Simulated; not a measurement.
# P2S: a trial structure relaxed

Aim: relax a trial structure of P2S and see where it ends.

Program: an electronic-structure code. Level of theory: DFT PBE, scalar-relativistic, plane waves, PAW. These are calculated values, not measurements.

1 further run of the same task is left out (it didn't finish).

### Step 1. The structure to begin with

The structure is cubic, space group Fm-3m (No. 225). The conventional cell has a = 6.284 Å, b = 6.284 Å, c = 6.284 Å, α = 90.00°, β = 90.00°, γ = 90.00°. P (site symmetry -43m) is surrounded by 4 S at 2.72 Å. Around S (site symmetry m-3m) lie 8 P at 2.72 Å.

Structure file:

```cif
data_structure
_symmetry_space_group_name_H-M 'Fm-3m'
_symmetry_Int_Tables_number 225
_cell_length_a 6.2837
_cell_length_b 6.2837
_cell_length_c 6.2837
_cell_angle_alpha 90.000
_cell_angle_beta 90.000
_cell_angle_gamma 90.000
_cell_volume 248.11
loop_
_atom_site_label
_atom_site_type_symbol
_atom_site_symmetry_multiplicity
_atom_site_Wyckoff_symbol
_atom_site_fract_x
_atom_site_fract_y
_atom_site_fract_z
_atom_site_occupancy
P1 P 8 c 0.25000 0.75000 0.75000 1
S1 S 4 a 0.00000 0.00000 0.00000 1
```

Recipe of the guess: species swapped into a database cell of LaH2 (Fm-3m, No. 225), with S on the La sites and P on the H sites. The dimensions are guesses.

### Step 2. The guess as it stands, on a coarse mesh

Contents of input.yaml:

```yaml
crystal:
  lattice:
    - [0.0, 3.14183865, 3.14183865]
    - [3.14183865, 0.0, 3.14183865]
    - [3.14183865, 3.14183865, 0.0]
  atoms:
    - { symbol: P, position: [0.25, 0.25, 0.25] }
    - { symbol: P, position: [0.75, 0.75, 0.75] }
    - { symbol: S, position: [0.0, 0.0, 0.0] }
basis:
  ecutwfc: 420
kpoints:
  mp_grid: { grid: [6, 6, 6] }
hamiltonian:
  xc: pbe
scf:
  occupations: { method: gaussian, width: 0.1 }
  lower_state_search: "off"
output:
  forces: true
  stress: true
  eigenvalues: true
```

On the command line:

```bash
> dft run input.yaml --threads 1 --pin off --max-ram 2048MiB --backend cpu --events-out ev --progress --plain --runs-dir out
```

The program printed, shortened:

```text
Warning: RAYON_NUM_THREADS=1 ignored (pool sized by the plan → 1); use --threads N
[...]
Pseudopotentials: kind: paw
Pseudopotential: P, paw, valence charge 5, recommended cutoff 420 eV (normal), P.paw
Pseudopotential: S, paw, valence charge 6, recommended cutoff 420 eV (normal), S.paw
Functional definition: PBE
[...]
Crystal: 3 atoms, lattice volume = 62.027 Å³
Basis set: ecut = 420 eV, 1243 PW (Γ), exchange–correlation on 60×60×60 points (8 copies of the dense FFT grid, shifted against one another)
Bands: 12, of which v1, the nominal top of the filled ones, is band 8 counted from 1 (7 counted from 0)
Symmetry: 48 space group operations
Space group: Fm-3m (ITA 225), of the structure as read, at distance tolerance 4.0e-5 Å
k-points: 16 of 216
[...]
SCF iter   1: F=—  HF=-2410.026305 eV  |F-HF|=—  |Δ(HF+E_count)|=         —  Δρ=6.16e-3  dr2=4.84e-2  ethr=1.77e-3  ⟨swp⟩=6.9  Hψ=1340  notcnv=0
[...]
SCF iter   6: F=-2410.015698 eV  HF=-2410.015698 eV  |F-HF|=9.19e-11  |Δ(HF+E_count)|=   1.28e-8  Δρ=6.36e-7  dr2=3.07e-10  ethr=7.02e-11  ⟨swp⟩=4.6  Hψ=1001  notcnv=0
[...]
SCF converged after 6 iterations
Free energy (F): -2410.015698 eV
[...]
E sigma→0 (E₀):  -2410.011557 eV
Entropy (-TS):   -0.008281 eV (-2.760 meV/atom)
Fermi energy:    6.417110 eV
[...]
--- Forces (eV/Å), atoms counted from 1 ---
  atom   1  P      0.00000000    -0.00000000     0.00000000
  atom   2  P      0.00000000    -0.00000000     0.00000000
  atom   3  S     -0.00000000     0.00000000    -0.00000000
[...]
--- Stress (GPa, compression-positive) ---
       -7.796835      -0.000000       0.000000
       -0.000000      -7.796835       0.000000
       -0.000000       0.000000      -7.796835
  P = ⅓ Tr σ = -7.7968 GPa (-77.968 kbar)
--- Band table (eV; the first three rows and the last of 16) ---
  k-point 0: bands = ["-8.7829", "-1.9515", "-1.0705", "2.4635", "2.4635", "2.4635", "3.8094", "3.8094", "3.8094", "8.3653", "8.3653", "8.3653"]
[...]
```

Run time: 2 s. Hardware: 1 thread of Arm Neoverse N1, shared host; peak memory 0.4 GiB.

The probe gives pressure -7.8 GPa, largest force 0.00 eV/Å, gap on this mesh none (metal). A cheap, loose relaxation comes first.

### Step 3. Coarse relaxation

Edit input.yaml of step 2 so:

```diff
@@ -22 +22,6 @@
   eigenvalues: true
+relax:
+  adjacent_minimum: "off"
+  f_tol: 0.04
+  max_steps: 70
+  cell: { stress_tol: 0.4 }
```

On the command line:

```bash
> dft run input.yaml --threads 1 --pin off --max-ram 2048MiB --backend cpu --events-out ev --progress --plain --runs-dir out
```

The program printed:

```text
Warning: RAYON_NUM_THREADS=1 ignored (pool sized by the plan → 1); use --threads N
Engine: dft, aarch64-unknown-linux-gnu
Pseudopotentials: kind: paw
Pseudopotential: P, paw, valence charge 5, recommended cutoff 420 eV (normal), P.paw
Pseudopotential: S, paw, valence charge 6, recommended cutoff 420 eV (normal), S.paw
Functional definition: PBE
  parameter kappa = 0.804
  parameter beta = 0.06672455060314922
  exchange = pbe_x(kappa = kappa, mu = beta*pi^2/3)
  correlation = pbe_c(beta = beta)
Crystal: 3 atoms, lattice volume = 62.027 Å³
Basis set: ecut = 420 eV, 1243 PW (Γ), exchange–correlation on 60×60×60 points (8 copies of the dense FFT grid, shifted against one another)
Bands: 12, of which v1, the nominal top of the filled ones, is band 8 counted from 1 (7 counted from 0)
Symmetry: 48 space group operations
Space group: Fm-3m (ITA 225), of the structure as read, at distance tolerance 4.0e-5 Å
k-points: 16 of 216
Non-local potential: P, projectors of the file, l = 0: 2, l = 1: 2, l = 2: 2
Non-local potential: S, projectors of the file, l = 0: 2, l = 1: 2, l = 2: 2
PAW form: soft (Blöchl's): semilocal exchange-correlation on the pseudo side does not see the compensation charge
PAW one-centre angular grid: P, 110 points (default); XC on 64 Gauss nodes
PAW one-centre angular grid: S, 110 points (default); XC on 64 Gauss nodes
Initial density: superposition of atomic densities (neutral atoms: chi_scale 0, normalization atom), corrected by the library's trained network
Initial wavefunctions: pseudopotential atomic-orbital guess
Functional: x = pbe(κ = 0.804, μ = 0.2195149727645171), c = pbe(β = 0.06672455060314922)
SCF iter   1: F=—  HF=-2410.026305 eV  |F-HF|=—  |Δ(HF+E_count)|=         —  Δρ=6.16e-3  dr2=4.84e-2  ethr=1.77e-3  ⟨swp⟩=6.9  Hψ=1340  notcnv=0
preconditioner: auto → none  [insulator: Δε(μ)=0.173 eV  Ē_g=7.695 eV  σ=0.100 eV  W_gap=0.75  n_scr=14 (ndim 8)  ℏωp=18.9 eV  f_vac=0.003  D(μ)=1.47/eV (n_scr^D=14)  ε∞_Penn≈7.0]
SCF iter   2: F=—  HF=-2410.017217 eV  |F-HF|=—  |Δ(HF+E_count)|=   9.09e-3  Δρ=2.63e-3  dr2=8.71e-3  ethr=3.03e-4  ⟨swp⟩=1.5  Hψ=333  notcnv=0
SCF iter   3: F=—  HF=-2410.015707 eV  |F-HF|=—  |Δ(HF+E_count)|=   1.51e-3  Δρ=2.97e-4  dr2=5.56e-5  ethr=5.44e-5  ⟨swp⟩=2.4  Hψ=294  notcnv=0
SCF iter   4: F=—  HF=-2410.015697 eV  |F-HF|=—  |Δ(HF+E_count)|=   9.27e-6  Δρ=2.09e-5  dr2=1.52e-7  ethr=3.47e-7  ⟨swp⟩=2.2  Hψ=309  notcnv=0
iter 5 did not close the SCF: its close was put off for the readings that it lacked (scf_convergence_deferred on its scf_iter line)
SCF iter   5: F=-2410.015698 eV  HF=-2410.015698 eV  |F-HF|=6.84e-9  |Δ(HF+E_count)|=   2.34e-7  Δρ=5.15e-6  dr2=1.12e-8  ethr=9.47e-10  ⟨swp⟩=2.7  Hψ=353  notcnv=0
SCF iter   6: F=-2410.015698 eV  HF=-2410.015698 eV  |F-HF|=9.19e-11  |Δ(HF+E_count)|=   1.28e-8  Δρ=6.36e-7  dr2=3.07e-10  ethr=7.02e-11  ⟨swp⟩=4.6  Hψ=1001  notcnv=0
SCF 1 converged in 6 iterations: F = -2410.015698 eV  dr2 = 3.07e-10
relax step   1: F+E_penalty+E_count = -2410.01569771 eV  Δ(F+E_penalty+E_count) = +0.000e0 eV  max|allowed force component| = 5.860e-17 eV/Å  Δτ_max = 0.0000 Å  P = -7.797 GPa  Ω = 62.027 Å³  (6 SCF iters, dr2 threshold 1.00e-7 eV, accepted)
Crystal: 3 atoms, lattice volume = 53.391 Å³
Basis set: ecut = 420 eV, 1037 PW (Γ), exchange–correlation on 60×60×60 points (8 copies of the dense FFT grid, shifted against one another)
Initial density: handed on by an earlier stage of this run
Initial wavefunctions: those handed on with the density
iter 1 solved again at ethr=7.17e-5 eV; its pass at ethr=3.10e-3 eV (dr2=1.15e-2 eV) is discarded
SCF iter   1: F=—  HF=-2410.261893 eV  |F-HF|=—  |Δ(HF+E_count)|=         —  Δρ=3.95e-3  dr2=1.15e-2  ethr=7.17e-5  ⟨swp⟩=1.7  Hψ=1605  notcnv=0
preconditioner: auto → Kerker (q_TF=auto, 2.232 Å⁻¹)  [metal: Δε(μ)=0.033 eV  Ē_g=8.510 eV  σ=0.100 eV  W_gap=0.18  n_scr=14 (ndim 8)  ℏωp=20.3 eV  f_vac=0.000  D(μ)=2.60/eV (n_scr^D=14)]
SCF iter   2: F=—  HF=-2410.260519 eV  |F-HF|=—  |Δ(HF+E_count)|=   1.37e-3  Δρ=2.51e-3  dr2=4.80e-3  ethr=7.17e-5  ⟨swp⟩=1.0  Hψ=192  notcnv=0
SCF iter   3: F=—  HF=-2410.259735 eV  |F-HF|=—  |Δ(HF+E_count)|=   7.84e-4  Δρ=3.02e-4  dr2=6.58e-5  ethr=3.00e-5  ⟨swp⟩=2.3  Hψ=317  notcnv=0
SCF iter   4: F=—  HF=-2410.259770 eV  |F-HF|=—  |Δ(HF+E_count)|=   3.47e-5  Δρ=9.36e-5  dr2=9.30e-6  ethr=4.11e-7  ⟨swp⟩=2.6  Hψ=326  notcnv=0
SCF iter   5: F=—  HF=-2410.259775 eV  |F-HF|=—  |Δ(HF+E_count)|=   5.61e-6  Δρ=3.64e-5  dr2=1.11e-6  ethr=5.81e-8  ⟨swp⟩=2.2  Hψ=313  notcnv=0
SCF iter   6: F=-2410.259776 eV  HF=-2410.259776 eV  |F-HF|=2.95e-8  |Δ(HF+E_count)|=   1.17e-6  Δρ=5.76e-6  dr2=1.35e-8  ethr=1.87e-9  ⟨swp⟩=7.2  Hψ=1040  notcnv=0
SCF 2 converged in 6 iterations: F = -2410.259776 eV  dr2 = 1.35e-8
relax step   2: F+E_penalty+E_count = -2410.25977647 eV  Δ(F+E_penalty+E_count) = -2.441e-1 eV  max|allowed force component| = 3.392e-16 eV/Å  Δτ_max = 0.0000 Å  P = -0.449 GPa  Ω = 53.391 Å³  energy of the carried Pulay correction = +8.228e-4 eV  (6 SCF iters, dr2 threshold 3.00e-7 eV, accepted)
Crystal: 3 atoms, lattice volume = 52.941 Å³
iter 1 solved again at ethr=2.20e-7 eV; its pass at ethr=3.10e-3 eV (dr2=3.52e-5 eV) is discarded
SCF iter   1: F=—  HF=-2410.260435 eV  |F-HF|=—  |Δ(HF+E_count)|=         —  Δρ=2.35e-4  dr2=3.83e-5  ethr=2.20e-7  ⟨swp⟩=2.6  Hψ=1442  notcnv=0
preconditioner: auto → Kerker (q_TF=auto, 2.235 Å⁻¹)  [metal: Δε(μ)=0.057 eV  Ē_g=8.564 eV  σ=0.100 eV  W_gap=0.31  n_scr=14 (ndim 8)  ℏωp=20.4 eV  f_vac=0.000  D(μ)=2.70/eV (n_scr^D=26)]
SCF iter   2: F=—  HF=-2410.260434 eV  |F-HF|=—  |Δ(HF+E_count)|=   8.72e-7  Δρ=1.45e-4  dr2=1.48e-5  ethr=2.20e-7  ⟨swp⟩=1.1  Hψ=193  notcnv=0
iter 3 did not close the SCF: its close was put off for the readings that it lacked (scf_convergence_deferred on its scf_iter line)
SCF iter   3: F=-2410.260432 eV  HF=-2410.260432 eV  |F-HF|=8.99e-9  |Δ(HF+E_count)|=   1.77e-6  Δρ=1.33e-5  dr2=9.20e-8  ethr=9.27e-8  ⟨swp⟩=2.1  Hψ=304  notcnv=0
iter 4 did not close the SCF: its close was put off for the readings that it lacked (scf_convergence_deferred on its scf_iter line)
SCF iter   4: F=-2410.260432 eV  HF=-2410.260432 eV  |F-HF|=2.06e-9  |Δ(HF+E_count)|=   1.69e-8  Δρ=2.51e-6  dr2=5.49e-9  ethr=5.75e-10  ⟨swp⟩=2.4  Hψ=322  notcnv=0
iter 5 did not close the SCF: its close was put off for the readings that it lacked (scf_convergence_deferred on its scf_iter line)
SCF iter   5: F=-2410.260432 eV  HF=-2410.260432 eV  |F-HF|=6.31e-10  |Δ(HF+E_count)|=   2.26e-9  Δρ=9.85e-7  dr2=9.61e-10  ethr=3.43e-11  ⟨swp⟩=2.7  Hψ=317  notcnv=0
SCF iter   6: F=-2410.260432 eV  HF=-2410.260432 eV  |F-HF|=6.37e-11  |Δ(HF+E_count)|=  8.50e-10  Δρ=2.92e-7  dr2=6.94e-11  ethr=6.01e-12  ⟨swp⟩=1.9  Hψ=773  notcnv=0
SCF 3 converged in 6 iterations: F = -2410.260432 eV  dr2 = 6.94e-11
relax step   3: F+E_penalty+E_count = -2410.26043232 eV  Δ(F+E_penalty+E_count) = -6.559e-4 eV  max|allowed force component| = 4.749e-16 eV/Å  Δτ_max = 0.0000 Å  P = +0.014 GPa  Ω = 52.941 Å³  energy of the carried Pulay correction = +8.690e-4 eV  (6 SCF iters, dr2 threshold 3.00e-7 eV, accepted)
Initial wavefunctions: pseudopotential atomic-orbital guess (no wavefunctions were taken with the density)
iter 1 solved again at ethr=2.31e-8 eV; its pass at ethr=3.10e-3 eV (dr2=3.69e-6 eV) is discarded
SCF iter   1: F=—  HF=-2410.260036 eV  |F-HF|=—  |Δ(HF+E_count)|=         —  Δρ=4.37e-5  dr2=9.05e-8  ethr=2.31e-8  ⟨swp⟩=4.4  Hψ=2114  notcnv=0
preconditioner: auto → Kerker (q_TF=auto, 2.235 Å⁻¹)  [metal: Δε(μ)=0.058 eV  Ē_g=8.564 eV  σ=0.100 eV  W_gap=0.31  n_scr=14 (ndim 8)  ℏωp=20.4 eV  f_vac=0.000  D(μ)=2.70/eV (n_scr^D=26)]
SCF iter   2: F=—  HF=-2410.260041 eV  |F-HF|=—  |Δ(HF+E_count)|=   5.44e-6  Δρ=2.35e-5  dr2=2.62e-8  ethr=5.66e-10  ⟨swp⟩=2.3  Hψ=321  notcnv=0
iter 3 did not close the SCF: its close was put off for the readings that it lacked (scf_convergence_deferred on its scf_iter line)
SCF iter   3: F=-2410.260041 eV  HF=-2410.260041 eV  |F-HF|=2.27e-11  |Δ(HF+E_count)|=   3.07e-7  Δρ=4.35e-7  dr2=5.55e-11  ethr=1.64e-10  ⟨swp⟩=2.0  Hψ=324  notcnv=0
iter 4 did not close the SCF: its close was put off for the readings that it lacked (scf_convergence_deferred on its scf_iter line)
SCF iter   4: F=-2410.260041 eV  HF=-2410.260041 eV  |F-HF|=3.18e-12  |Δ(HF+E_count)|=  5.46e-11  Δρ=9.30e-8  dr2=1.72e-12  ethr=1.00e-12  ⟨swp⟩=2.4  Hψ=291  notcnv=0
iter 5 did not close the SCF: its close was put off for the readings that it lacked (scf_convergence_deferred on its scf_iter line)
SCF iter   5: F=-2410.260041 eV  HF=-2410.260041 eV  |F-HF|=0.00e0  |Δ(HF+E_count)|=  3.18e-12  Δρ=1.72e-8  dr2=2.47e-13  ethr=1.00e-12  ⟨swp⟩=1.0  Hψ=192  notcnv=0
iter 6 did not close the SCF: its close was put off for the readings that it lacked (scf_convergence_deferred on its scf_iter line)
SCF iter   6: F=-2410.260041 eV  HF=-2410.260041 eV  |F-HF|=9.09e-13  |Δ(HF+E_count)|=  4.55e-13  Δρ=5.81e-9  dr2=3.32e-14  ethr=1.00e-12  ⟨swp⟩=1.1  Hψ=194  notcnv=0
SCF iter   7: F=-2410.260041 eV  HF=-2410.260041 eV  |F-HF|=0.00e0  |Δ(HF+E_count)|=  4.55e-13  Δρ=9.82e-10  dr2=2.63e-16  ethr=1.00e-12  ⟨swp⟩=2.4  Hψ=689  notcnv=0
SCF 4 converged in 7 iterations: F = -2410.260041 eV  dr2 = 2.63e-16
relax step   4: F+E_penalty+E_count = -2410.26004134 eV  Δ(F+E_penalty+E_count) = +3.910e-4 eV  max|allowed force component| = 3.331e-16 eV/Å  Δτ_max = 0.0000 Å  P = +0.003 GPa  Ω = 52.941 Å³  stress off target by 3.04e-3 GPa  SCF on the basis re-selected at this cell (its energy is not comparable with the rows above)  (7 SCF iters)
basis re-selected at this cell: Δ(F+E_penalty+E_count) = +3.910e-4 eV, ΔP = -0.011 GPa vs the last step (what re-selecting the basis moved, of the pressure what is left beyond the Pulay correction that the steps carried, after the strain that the cell walked since its last selection, with what the two solves' SCF thresholds leave and, on support functions, any second-order correction that the steps lacked; it is no measure of the basis error at this ecutwfc). This SCF's stress stands 3.04e-3 GPa from its target on what of the cell is left free (relax.cell.stress_tol is 4.00e-1 GPa) and its largest allowed force component is 3.33e-16 eV/Å (relax.f_tol is 4.00e-2 eV/Å): within both
SCF converged after 7 iterations
Free energy (F): -2410.260041 eV
Harris-Foulkes:  -2410.260041 eV  (|F-HF|=0.00e0)
Internal energy: -2410.246528 eV  (E = F + TS)
E sigma→0 (E₀):  -2410.253285 eV
Entropy (-TS):   -0.013514 eV (-4.505 meV/atom)
Fermi energy:    8.530539 eV
--- Per-component energies (eV) ---
  E_band       = 29.354120
  E_kinetic    = 240.290556
  E_local      = -184.966882  (includes V_loc(G=0)·N_el)
  E_nonlocal   = 97.433556
  E_hartree    = 50.736257
  E_xc         = -216.801821
  E_vxc        = -204.965832  (∫ρ·V_xc dr)
  E_paw        = -1738.601980  (= ΣΔE_a)
  E_vpaw       = -19.909801  (= ΣTr[D̂ρ^β])
  E_aug_tail   = 0.000009  (compensation charges beyond the density's cutoff)
  E_ewald      = -658.336223
  E_smearing   = -0.013514  (= −TS)
  E_closure    = 0.000000  (closes the sum)
  Σ components = -2410.260041   (vs F -2410.260041, Δ=0.00e0)
--- Forces (eV/Å), atoms counted from 1 ---
  atom   1  P      0.00000000     0.00000000     0.00000000
  atom   2  P     -0.00000000    -0.00000000    -0.00000000
  atom   3  S     -0.00000000     0.00000000    -0.00000000
  max |Σ_I F_I| component: 1.11e-16 eV/Å
--- Stress (GPa, compression-positive) ---
        0.003042      -0.000000      -0.000000
       -0.000000       0.003042      -0.000000
       -0.000000      -0.000000       0.003042
  P = ⅓ Tr σ = 0.0030 GPa (0.030 kbar)
--- Band table (eV; the first three rows and the last of 16) ---
  k-point 0: bands = ["-8.0384", "0.5523", "1.4062", "3.8259", "3.8259", "3.8259", "5.2467", "5.2467", "5.2467", "10.6156", "10.6156", "10.6156"]
  k-point 1: bands = ["-7.7923", "-0.4199", "0.6769", "3.4023", "3.4023", "4.1276", "5.7794", "5.7794", "7.1914", "9.9972", "9.9972", "10.3819"]
  k-point 2: bands = ["-7.1485", "-2.2736", "-0.0386", "2.9292", "2.9292", "5.4115", "6.1932", "6.1932", "8.9435", "10.1822", "10.1822", "10.8633"]
  k-point 15: bands = ["-6.0226", "-3.1354", "-1.9906", "1.1432", "3.3087", "5.9547", "6.3624", "9.0639", "10.5159", "10.7099", "10.7675", "11.5792"]
--- Relaxed structure (3 steps of the walk, 3 accepted, 1 SCFs on fresh bases) ---
  F+E_penalty+E_count = -2410.26004134 eV   max|allowed force component| = 3.331e-16 eV/Å   (the final SCF, on the basis selected at the relaxed cell)
  cell:  # Å, volume = 52.9411 Å³
    - [-2.8024546180925743e-34, 2.980260213723984, 2.980260213723984]
    - [2.980260213723984, -2.496732296118839e-33, 2.980260213723984]
    - [2.980260213723984, 2.980260213723984, -8.407363854277724e-34]
  atoms:
    - { symbol: P, position: [0.25, 0.25, 0.25] }
    - { symbol: P, position: [0.7499999999999999, 0.7499999999999999, 0.7499999999999999] }
    - { symbol: S, position: [4.43037548345257e-34, -6.0990828478661255e-34, -3.8280232077777787e-34] }
```

Wall time 8 s (1 thread of Arm Neoverse N1, shared host); peak memory 0.41 GiB.

Step by step:

```
step  E - E(step 1) (eV/cell)  largest force component (eV/Å)  pressure (GPa)  volume (Å³)
   1                   0.0000                          0.0000           -7.80        62.03
   2                  -0.2441                          0.0000           -0.45        53.39
   3                  -0.2447                          0.0000            0.01        52.94
   4                  -0.2443                          0.0000            0.00        52.94
```

Step 1 is the start. Step 4 repeats the geometry before it on a plane-wave basis chosen anew for that cell, so its energy need not be comparable with the rows above.

Lengths and angles in the start's conventional setting:

|  | before | after | change |
| --- | --- | --- | --- |
| a (Å) | 6.284 | 5.961 | -5.1 % |
| b (Å) | 6.284 | 5.961 | -5.1 % |
| c (Å) | 6.284 | 5.961 | -5.1 % |
| volume (Å³/atom) | 20.68 | 17.65 | -14.6 % |
| shortest distance (Å) | 2.721 | 2.581 | -5.1 % |
| space group (0.01 Å) | Fm-3m | Fm-3m | same |

The run keeps the 48 symmetry operations of the start, so it could not have lowered the symmetry.

[end of part 1 of 2]
